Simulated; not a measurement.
# NiSe: the cost of one run

Computed with an electronic-structure code (DFT PBE+U (U_eff = 8 eV on Ni d), plane waves, PAW, unless a step's input says otherwise).

5 further runs of the same task are left out: 5 that didn't finish.

## 1. The structure to begin with

It takes space group P-6m2 (No. 187, hexagonal). Conventional cell: a = 3.555 Å, b = 3.555 Å, c = 3.470 Å, α = 90.00°, β = 90.00°, γ = 120.00°. Ni (site symmetry -6m2) has 6 Se at 2.69 Å in its first shell of neighbours. Se (site symmetry -6m2) is surrounded by 6 Ni at 2.69 Å.

Coordinates:

```
Ni Se
1.0
     3.55539    0.00000    0.00000
    -1.77770    3.07906    0.00000
     0.00000    0.00000    6.93978
Ni Se
2 2
Direct
  0.00000 0.00000 0.00000
  0.00000 0.00000 0.50000
  0.66667 0.33333 0.25000
  0.66667 0.33333 0.75000
```

Magnetic order typed: antiferromagnetic, doubled cell 0 0 1/2.

## 2. From atoms, symmetry kept, no search

input.yaml reads:

```yaml
crystal:
  lattice:
    - [3.55539344, 0.0, 0.0]
    - [-1.77769672, 3.07906104, 0.0]
    - [0.0, 0.0, 6.9397757]
  atoms:
    - { symbol: Ni, position: [0.0, 0.0, 0.0], spin: 2.0 }
    - { symbol: Se, position: [0.6666666667, 0.3333333333, 0.25] }
    - { symbol: Ni, position: [0.0, 0.0, 0.5], spin: -2.0 }
    - { symbol: Se, position: [0.6666666667, 0.3333333333, 0.75] }
basis:
  ecutwfc: 420
  ecutrho_ratio: 4
kpoints:
  mp_grid: { grid: [6, 6, 3] }
hamiltonian:
  xc: pbe
  hubbard:
    sites: [{ site: 0, l: d, u_eff: 8.0 }, { site: 2, l: d, u_eff: 8.0 }]
scf:
  occupations: { method: gaussian, width: 0.05 }
  lower_state_search: "off"
  max_iter: 150
output:
  forces: true
  stress: true
  eigenvalues: true
  populations: true
  hubbard: { sites: [{ site: 0, l: d }, { site: 2, l: d }] }
magnetization:
  spin_polarized: true
```

Started as:

```sh
$ dft run input.yaml --threads 2 --pin off --max-ram 3072MiB --backend cpu --events-out ev --progress --plain --runs-dir out
```

**Question.** How long does this run take on 2 threads of Intel Xeon Platinum 8259CL at 2.50GHz (Skylake/Cascade Lake), shared host, and how much memory does it need?

About 7.2 s, with a peak of 0.47 GiB.
